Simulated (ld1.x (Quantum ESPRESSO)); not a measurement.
# Strontium: generating and testing a PAW potential, part 2 of 2

Task: generate the file, and judge it by its errors in other configurations, its logarithmic derivatives, its ghosts and its cutoff.

ld1.x (Quantum ESPRESSO) 7.5; PBE, scalar-relativistic. Step numbers count through all parts.

## (3) Configuration tests

The input, Sr.test.in:

```
 &input
   title='Sr', zed=38., rel=1, dft='PBE', iswitch=2,
   config='[Kr] 4d0 4f-2 5s2 5p0'
 /
 &test
   file_pseudo='Sr.UPF', nconf=8,
   configts(1)='4s2 4p6 4d0 5s2 5p0',
   configts(2)='4s2 4p6 4d0 5s1 5p0',
   configts(3)='4s2 4p6 4d0 5s0 5p0',
   configts(4)='4s2 4p6 4d0 5s1.5 5p0',
   configts(5)='4s2 4p6 4d0.5 5s1.5 5p0',
   configts(6)='4s2 4p6 4d0 5s0 5p1',
   configts(7)='4s2 4p6 4d0 5s0 5p2',
   configts(8)='4s2 4p6 4d1 5s1 5p0'
 /
```

Launch:

```bash
$ ld1.x < Sr.test.in > Sr.test.out
```

Sr.test.out, the pseudopotential blocks:

```text
     ---------------------- Testing the pseudopotential ----------------------

     Sr
     scalar relativistic calculation

     atomic number is 38.00   valence charge is 10.00
     dft =SLA  PW   PBX  PBC   lsd =0 sic =0 latt =0  beta=0.20 tr2=1.0E-14
     mesh =1221 r(mesh) = 100.72700 xmin = -7.00 dx = 0.01250

     n l     nl             e AE (Ry)        e PS (Ry)    De AE-PS (Ry)
     1 0     4S   1( 2.00)       -3.00610       -3.00606       -0.00004
     2 1     4P   1( 6.00)       -1.67738       -1.67735       -0.00004
     3 2     4D   1( 0.00)       -0.09418       -0.09417       -0.00001
     2 0     5S   1( 2.00)       -0.25916       -0.25915       -0.00000
     3 1     5P   1( 0.00)       -0.09440       -0.09440       -0.00000

     eps = 4.1E-15  iter =  6

     Etot =   -6358.990249 Ry,   -3179.495124 Ha,  -86518.469900 eV
     Etotps =  -260.130973 Ry,    -130.065487 Ha,   -3539.262193 eV

     Ekin =      93.482200 Ry,      46.741100 Ha,    1271.890127 eV
     Encl =    -191.222390 Ry,     -95.611195 Ha,   -2601.713163 eV
     Ehrt =      47.453953 Ry,      23.726977 Ha,     645.643929 eV
     Ecxc =    -209.844736 Ry,    -104.922368 Ha,   -2855.083086 eV
     (Ecc =      -0.125487 Ry,      -0.062744 Ha,      -1.707341 eV)

     ---------------------- End of pseudopotential test ----------------------

     ---------------------- Testing the pseudopotential ----------------------

     Sr
     scalar relativistic calculation

     atomic number is 38.00   valence charge is 10.00
     dft =SLA  PW   PBX  PBC   lsd =0 sic =0 latt =0  beta=0.20 tr2=1.0E-14
     mesh =1221 r(mesh) = 100.72700 xmin = -7.00 dx = 0.01250

     n l     nl             e AE (Ry)        e PS (Ry)    De AE-PS (Ry)
     1 0     4S   1( 2.00)       -3.47143       -3.47162        0.00018
     2 1     4P   1( 6.00)       -2.13981       -2.13989        0.00008
     3 2     4D   1( 0.00)       -0.49904       -0.49912        0.00009
     2 0     5S   1( 1.00)       -0.61357       -0.61355       -0.00002
     3 1     5P   1( 0.00)       -0.39857       -0.39994        0.00137

     eps = 2.2E-15  iter =  9

     Etot =   -6358.557701 Ry,   -3179.278851 Ha,  -86512.584789 eV
     Etotps =  -259.698404 Ry,    -129.849202 Ha,   -3533.376788 eV
     dEtot_ae =       0.432548 Ry
     dEtot_ps =       0.432569 Ry,   Delta E=      -0.000022 Ry

     Ekin =      92.950477 Ry,      46.475239 Ha,    1264.655669 eV
     Encl =    -186.233515 Ry,     -93.116758 Ha,   -2533.836056 eV
     Ehrt =      43.133043 Ry,      21.566521 Ha,     586.854944 eV
     Ecxc =    -209.548409 Ry,    -104.774204 Ha,   -2851.051344 eV
     (Ecc =      -0.125487 Ry,      -0.062744 Ha,      -1.707341 eV)

     ---------------------- End of pseudopotential test ----------------------

     ---------------------- Testing the pseudopotential ----------------------

     Sr
     scalar relativistic calculation

     atomic number is 38.00   valence charge is 10.00
     dft =SLA  PW   PBX  PBC   lsd =0 sic =0 latt =0  beta=0.20 tr2=1.0E-14
     mesh =1221 r(mesh) = 100.72700 xmin = -7.00 dx = 0.01250

     n l     nl             e AE (Ry)        e PS (Ry)    De AE-PS (Ry)
     1 0     4S   1( 2.00)       -4.02216       -4.02220        0.00005
     2 1     4P   1( 6.00)       -2.68392       -2.68371       -0.00022
     3 2     4D   1( 0.00)       -0.97686       -0.97710        0.00024
     2 0     5S   1( 0.00)       -0.99935       -0.99913       -0.00022
     3 1     5P   1( 0.00)       -0.72096       -0.74082        0.01986  !

     eps = 2.8E-15  iter = 12

     Etot =   -6357.748724 Ry,   -3178.874362 Ha,  -86501.578090 eV
     Etotps =  -258.889455 Ry,    -129.444727 Ha,   -3522.370475 eV
     dEtot_ae =       1.241525 Ry
     dEtot_ps =       1.241518 Ry,   Delta E=       0.000007 Ry

     Ekin =      91.900239 Ry,      45.950119 Ha,    1250.366445 eV
     Encl =    -180.053400 Ry,     -90.026700 Ha,   -2449.751309 eV
     Ehrt =      38.495197 Ry,      19.247598 Ha,     523.753832 eV
     Ecxc =    -209.231490 Ry,    -104.615745 Ha,   -2846.739442 eV
     (Ecc =      -0.125487 Ry,      -0.062744 Ha,      -1.707341 eV)

     ---------------------- End of pseudopotential test ----------------------

     ---------------------- Testing the pseudopotential ----------------------

     Sr
     scalar relativistic calculation

     atomic number is 38.00   valence charge is 10.00
     dft =SLA  PW   PBX  PBC   lsd =0 sic =0 latt =0  beta=0.20 tr2=1.0E-14
     mesh =1221 r(mesh) = 100.72700 xmin = -7.00 dx = 0.01250

     n l     nl             e AE (Ry)        e PS (Ry)    De AE-PS (Ry)
     1 0     4S   1( 2.00)       -3.22695       -3.22702        0.00007
     2 1     4P   1( 6.00)       -1.89714       -1.89716        0.00003
     3 2     4D   1( 0.00)       -0.28596       -0.28598        0.00002
     2 0     5S   1( 1.50)       -0.43071       -0.43070       -0.00000
     3 1     5P   1( 0.00)       -0.24050       -0.24071        0.00021

     eps = 5.9E-15  iter = 14

     Etot =   -6358.818329 Ry,   -3179.409165 Ha,  -86516.130813 eV
     Etotps =  -259.959049 Ry,    -129.979525 Ha,   -3536.923048 eV
     dEtot_ae =       0.171920 Ry
     dEtot_ps =       0.171924 Ry,   Delta E=      -0.000004 Ry

     Ekin =      93.275291 Ry,      46.637646 Ha,    1269.074991 eV
     Encl =    -188.883906 Ry,     -94.441953 Ha,   -2569.896455 eV
     Ehrt =      45.350835 Ry,      22.675418 Ha,     617.029545 eV
     Ecxc =    -209.701270 Ry,    -104.850635 Ha,   -2853.131129 eV
     (Ecc =      -0.125487 Ry,      -0.062744 Ha,      -1.707341 eV)

     ---------------------- End of pseudopotential test ----------------------

     ---------------------- Testing the pseudopotential ----------------------

     Sr
     scalar relativistic calculation

     atomic number is 38.00   valence charge is 10.00
     dft =SLA  PW   PBX  PBC   lsd =0 sic =0 latt =0  beta=0.20 tr2=1.0E-14
     mesh =1221 r(mesh) = 100.72700 xmin = -7.00 dx = 0.01250

     n l     nl             e AE (Ry)        e PS (Ry)    De AE-PS (Ry)
     1 0     4S   1( 2.00)       -2.96274       -2.96258       -0.00016
     2 1     4P   1( 6.00)       -1.63769       -1.63748       -0.00021
     3 2     4D   1( 0.50)       -0.07617       -0.07622        0.00004
     2 0     5S   1( 1.50)       -0.24765       -0.24763       -0.00002
     3 1     5P   1( 0.00)       -0.09002       -0.09013        0.00012

     eps = 5.2E-15  iter = 12

     Etot =   -6358.906033 Ry,   -3179.453017 Ha,  -86517.324087 eV
     Etotps =  -260.046719 Ry,    -130.023359 Ha,   -3538.115851 eV
     dEtot_ae =       0.084216 Ry
     dEtot_ps =       0.084255 Ry,   Delta E=      -0.000039 Ry

     Ekin =      93.316733 Ry,      46.658366 Ha,    1269.638827 eV
     Encl =    -191.297260 Ry,     -95.648630 Ha,   -2602.731810 eV
     Ehrt =      47.823758 Ry,      23.911879 Ha,     650.675377 eV
     Ecxc =    -209.889950 Ry,    -104.944975 Ha,   -2855.698245 eV
     (Ecc =      -0.125487 Ry,      -0.062744 Ha,      -1.707341 eV)

     ---------------------- End of pseudopotential test ----------------------

     ---------------------- Testing the pseudopotential ----------------------

     Sr
     scalar relativistic calculation

     atomic number is 38.00   valence charge is 10.00
     dft =SLA  PW   PBX  PBC   lsd =0 sic =0 latt =0  beta=0.20 tr2=1.0E-14
     mesh =1221 r(mesh) = 100.72700 xmin = -7.00 dx = 0.01250

     n l     nl             e AE (Ry)        e PS (Ry)    De AE-PS (Ry)
     1 0     4S   1( 2.00)       -3.56278       -3.51952       -0.04326  !
     2 1     4P   1( 6.00)       -2.22840       -2.18774       -0.04066  !
     3 2     4D   1( 0.00)       -0.56456       -0.54402       -0.02054  !
     2 0     5S   1( 0.00)       -0.66104       -0.64807       -0.01297  !
     3 1     5P   1( 1.00)       -0.44458       -0.44529        0.00070

     eps = 5.4E-16  iter = 22

     Etot =   -6358.341830 Ry,   -3179.170915 Ha,  -86509.647715 eV
     Etotps =  -259.489012 Ry,    -129.744506 Ha,   -3530.527860 eV
     dEtot_ae =       0.648419 Ry
     dEtot_ps =       0.641962 Ry,   Delta E=       0.006457 Ry

     Ekin =      92.281326 Ry,      46.140663 Ha,    1255.551409 eV
     Encl =    -184.971239 Ry,     -92.485619 Ha,   -2516.661914 eV
     Ehrt =      42.708791 Ry,      21.354395 Ha,     581.082699 eV
     Ecxc =    -209.507890 Ry,    -104.753945 Ha,   -2850.500054 eV
     (Ecc =      -0.125487 Ry,      -0.062744 Ha,      -1.707341 eV)

     ---------------------- End of pseudopotential test ----------------------

     ---------------------- Testing the pseudopotential ----------------------

     Sr
     scalar relativistic calculation

     atomic number is 38.00   valence charge is 10.00
     dft =SLA  PW   PBX  PBC   lsd =0 sic =0 latt =0  beta=0.20 tr2=1.0E-14
     mesh =1221 r(mesh) = 100.72700 xmin = -7.00 dx = 0.01250

     n l     nl             e AE (Ry)        e PS (Ry)    De AE-PS (Ry)
     1 0     4S   1( 2.00)       -3.19309       -3.15050       -0.04259  !
     2 1     4P   1( 6.00)       -1.86001       -1.81987       -0.04014  !
     3 2     4D   1( 0.00)       -0.21958       -0.20110       -0.01848  !
     2 0     5S   1( 0.00)       -0.34784       -0.33677       -0.01107  !
     3 1     5P   1( 2.00)       -0.16686       -0.16555       -0.00131

     eps = 8.1E-15  iter = 18

     Etot =   -6358.644305 Ry,   -3179.322153 Ha,  -86513.763094 eV
     Etotps =  -259.790842 Ry,    -129.895421 Ha,   -3534.634472 eV
     dEtot_ae =       0.345944 Ry
     dEtot_ps =       0.340131 Ry,   Delta E=       0.005813 Ry

     Ekin =      92.553515 Ry,      46.276758 Ha,    1259.254723 eV
     Encl =    -188.746906 Ry,     -94.373453 Ha,   -2568.032483 eV
     Ehrt =      46.136418 Ry,      23.068209 Ha,     627.717949 eV
     Ecxc =    -209.733869 Ry,    -104.866935 Ha,   -2853.574660 eV
     (Ecc =      -0.125487 Ry,      -0.062744 Ha,      -1.707341 eV)

     ---------------------- End of pseudopotential test ----------------------

     ---------------------- Testing the pseudopotential ----------------------

     Sr
     scalar relativistic calculation

     atomic number is 38.00   valence charge is 10.00
     dft =SLA  PW   PBX  PBC   lsd =0 sic =0 latt =0  beta=0.20 tr2=1.0E-14
     mesh =1221 r(mesh) = 100.72700 xmin = -7.00 dx = 0.01250

     n l     nl             e AE (Ry)        e PS (Ry)    De AE-PS (Ry)
     1 0     4S   1( 2.00)       -2.93437       -2.93413       -0.00024
     2 1     4P   1( 6.00)       -1.61214       -1.61180       -0.00034
     3 2     4D   1( 1.00)       -0.06696       -0.06702        0.00006
     2 0     5S   1( 1.00)       -0.24182       -0.24176       -0.00006
     3 1     5P   1( 0.00)       -0.08957       -0.08977        0.00020

     eps = 7.3E-15  iter = 13

     Etot =   -6358.819402 Ry,   -3179.409701 Ha,  -86516.145411 eV
     Etotps =  -259.960077 Ry,    -129.980039 Ha,   -3536.937033 eV
     dEtot_ae =       0.170847 Ry
     dEtot_ps =       0.170896 Ry,   Delta E=      -0.000049 Ry

     Ekin =      93.147053 Ry,      46.573527 Ha,    1267.330222 eV
     Encl =    -191.249192 Ry,     -95.624596 Ha,   -2602.077821 eV
     Ehrt =      48.063315 Ry,      24.031657 Ha,     653.934713 eV
     Ecxc =    -209.921253 Ry,    -104.960626 Ha,   -2856.124147 eV
     (Ecc =      -0.125487 Ry,      -0.062744 Ha,      -1.707341 eV)

     ---------------------- End of pseudopotential test ----------------------
```

The tests as a table, with energies relative to 4s2 4p6 4d0 5s2 5p0. The frozen-core shift comes from a second all-electron run, not shown, with the core orbitals held at their reference shape; it is that run's ΔE less the relaxed one.

| valence configuration | charge | ΔE all-electron (eV) | error AE − PS (meV) | frozen-core shift (meV) |
| --- | --- | --- | --- | --- |
| 4s2 4p6 4d0 5s1 5p0 | +1 | 5.885 | -0.3 | +0.2 |
| 4s2 4p6 4d0 5s0 5p0 | +2 | 16.892 | +0.1 | +1.0 |
| 4s2 4p6 4d0 5s1.5 5p0 | +0.5 | 2.339 | -0.1 | +0.1 |
| 4s2 4p6 4d0.5 5s1.5 5p0 | 0 | 1.146 | -0.5 | +0.8 |
| 4s2 4p6 4d0 5s0 5p1 | +1 | 8.822 | +88 | +0.2 |
| 4s2 4p6 4d0 5s0 5p2 | 0 | 4.707 | +79 | 0.0 |
| 4s2 4p6 4d1 5s1 5p0 | 0 | 2.324 | -0.7 | +1.6 |

## (4) Logarithmic derivatives

Taken from the files of the generation run. The phase is arctan(r·u′/u) with u = r·R, unwrapped, with energies in Ry. A pole is an energy at which the radial function vanishes at the test radius. The pseudo phase is shifted by a multiple of π to meet the all-electron one at the reference energy. Levels narrower than the energy grid can be missing from the poles. Left out: s, p, where the overlap operator is not positive , so their phases aren't trusted. The last column is the largest difference on the grid between −1 and +1 Ry.

| channel | radius (bohr) | reference (Ry) | poles AE | poles PS | window around the reference with phases within 0.05 rad (Ry) | largest difference near zero (rad) |
| --- | --- | --- | --- | --- | --- | --- |
| d | 3.06 | -0.09 | 0.57 | 0.56, 3.95 | below 2.2 | 0.004 |
| f | 3.06 | 0.20 | 2.62 | 2.62 | below 4.4 | 0.000 |

Phases (rad) along the scan:

```
E (Ry)    d AE    d PS    f AE    f PS
 -5.00   1.423   1.422   1.434   1.434
 -4.48   1.415   1.413   1.427   1.427
 -3.96   1.404   1.402   1.419   1.419
 -3.44   1.391   1.389   1.410   1.410
 -2.92   1.375   1.373   1.399   1.399
 -2.40   1.353   1.351   1.385   1.385
 -1.88   1.321   1.318   1.368   1.368
 -1.36   1.268   1.264   1.345   1.345
 -0.84   1.152   1.148   1.312   1.312
 -0.32   0.622   0.620   1.260   1.260
  0.20  -1.304  -1.306   1.165   1.165
  0.72  -1.628  -1.630   0.923   0.923
  1.24  -1.775  -1.777  -0.110  -0.109
  1.76  -1.972  -1.972  -1.214  -1.214
  2.28  -2.598  -2.656  -1.484  -1.484
  2.80  -4.030  -4.184  -1.609  -1.609
  3.32  -4.443  -4.550  -1.718  -1.718
  3.84  -4.579  -4.690  -1.895  -1.892
  4.36  -4.650  -4.792  -2.626  -2.591
  4.88  -4.698  -4.919  -4.205  -4.180
```

## (5) Plane-wave convergence, by spherical Bessel functions

A separate test, outside the generator: the pseudo-atom's Hamiltonian at the reference potential is diagonalised in spherical Bessel functions j_l(qr) that vanish at 20 bohr, with q² up to the cutoff.

No cutoffs are read. The overlap operator is not positive in s, p (lowest eigenvalue -0.484), so the test is not defined there. The ghost test is not conclusive.

## (6) Summary of results

The summary covers parts 1 to 2.

| quantity | value |
| --- | --- |
| cutoffs | not determined |
| bound ghosts | not determined |
| largest test error (AE − PS) | +88 meV, for 4s2 4p6 4d0 5s0 5p1 |
| largest phase difference near zero energy, channels read | 0.004 rad |
| lowest eigenvalue of the overlap (Bessel basis) | -0.484 (p) |

In words: The overlap operator is not positive definite in s, p, so a plane-wave run would break down once the basis is large enough. The worst unpolarised test, 4s2 4p6 4d0 5s0 5p1, is off by 88 meV on 8.8 eV; by total energies transferability rates as fair. Freezing the core alone would shift it much less, so the error comes from the pseudisation. No cutoffs are read. Ghosts could not be judged. Near zero energy the phases of the channels with partial waves that could be evaluated agree within 0.004 rad. These are tests on the free atom; a crystal test is still owed.

Cost: the calculation behind this took 6 s of wall time on one thread of Intel Xeon Platinum 8375C. The machine was shared, so the time is rough.
